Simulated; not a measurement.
# Be2Si: the cost of one run

Computed with an electronic-structure code (DFT PBE, scalar-relativistic, plane waves, PAW, unless a step's input says otherwise).

## Step 1: The system as given

The structure is cubic, space group Fm-3m (No. 225). Conventional cell: a = 5.280 Å, b = 5.280 Å, c = 5.280 Å, α = 90.00°, β = 90.00°, γ = 90.00°. Be (site symmetry -43m) is surrounded by 4 Si at 2.29 Å. Around Si (site symmetry m-3m) lie 8 Be at 2.29 Å.

As a file:

```
CELL_PARAMETERS angstrom
0.00000 2.64000 2.64000
2.64000 0.00000 2.64000
2.64000 2.64000 0.00000
ATOMIC_POSITIONS crystal
Be 0.75000 0.75000 0.75000
Be 0.25000 0.25000 0.25000
Si 0.00000 0.00000 0.00000
```

The structure comes from the Materials Project (structure only).

## Step 2: A distortion that keeps the symmetry

What differs from the listed cell: strain xx, yy, zz, yz, xz, xy = +3.7, +3.7, +3.7, +0.0, +0.0, +0.0 %.

Contents of input.yaml:

```yaml
crystal:
  lattice:
    - [0.0, 2.7373896, 2.7373896]
    - [2.7373896, 0.0, 2.7373896]
    - [2.7373896, 2.7373896, 0.0]
  atoms:
    - { symbol: Be, position: [0.75, 0.75, 0.75] }
    - { symbol: Be, position: [0.25, 0.25, 0.25] }
    - { symbol: Si, position: [0.0, 0.0, 0.0] }
basis:
  ecutwfc: 420
kpoints:
  mp_grid: { grid: [14, 14, 14] }
hamiltonian:
  xc: pbe
scf:
  occupations: { method: gaussian, width: 0.1 }
output:
  forces: true
  stress: true
  eigenvalues: true
  populations: true
```

Run with:

```console
$ dft run input.yaml --threads 1 --pin off --max-ram 1331MiB --backend cpu --events-out ev --progress --plain --runs-dir out
```

Q: Estimate wall time and peak memory on 1 thread of an x86-64 CPU, shared host.

About 6.5 s, with a peak of 0.35 GiB.
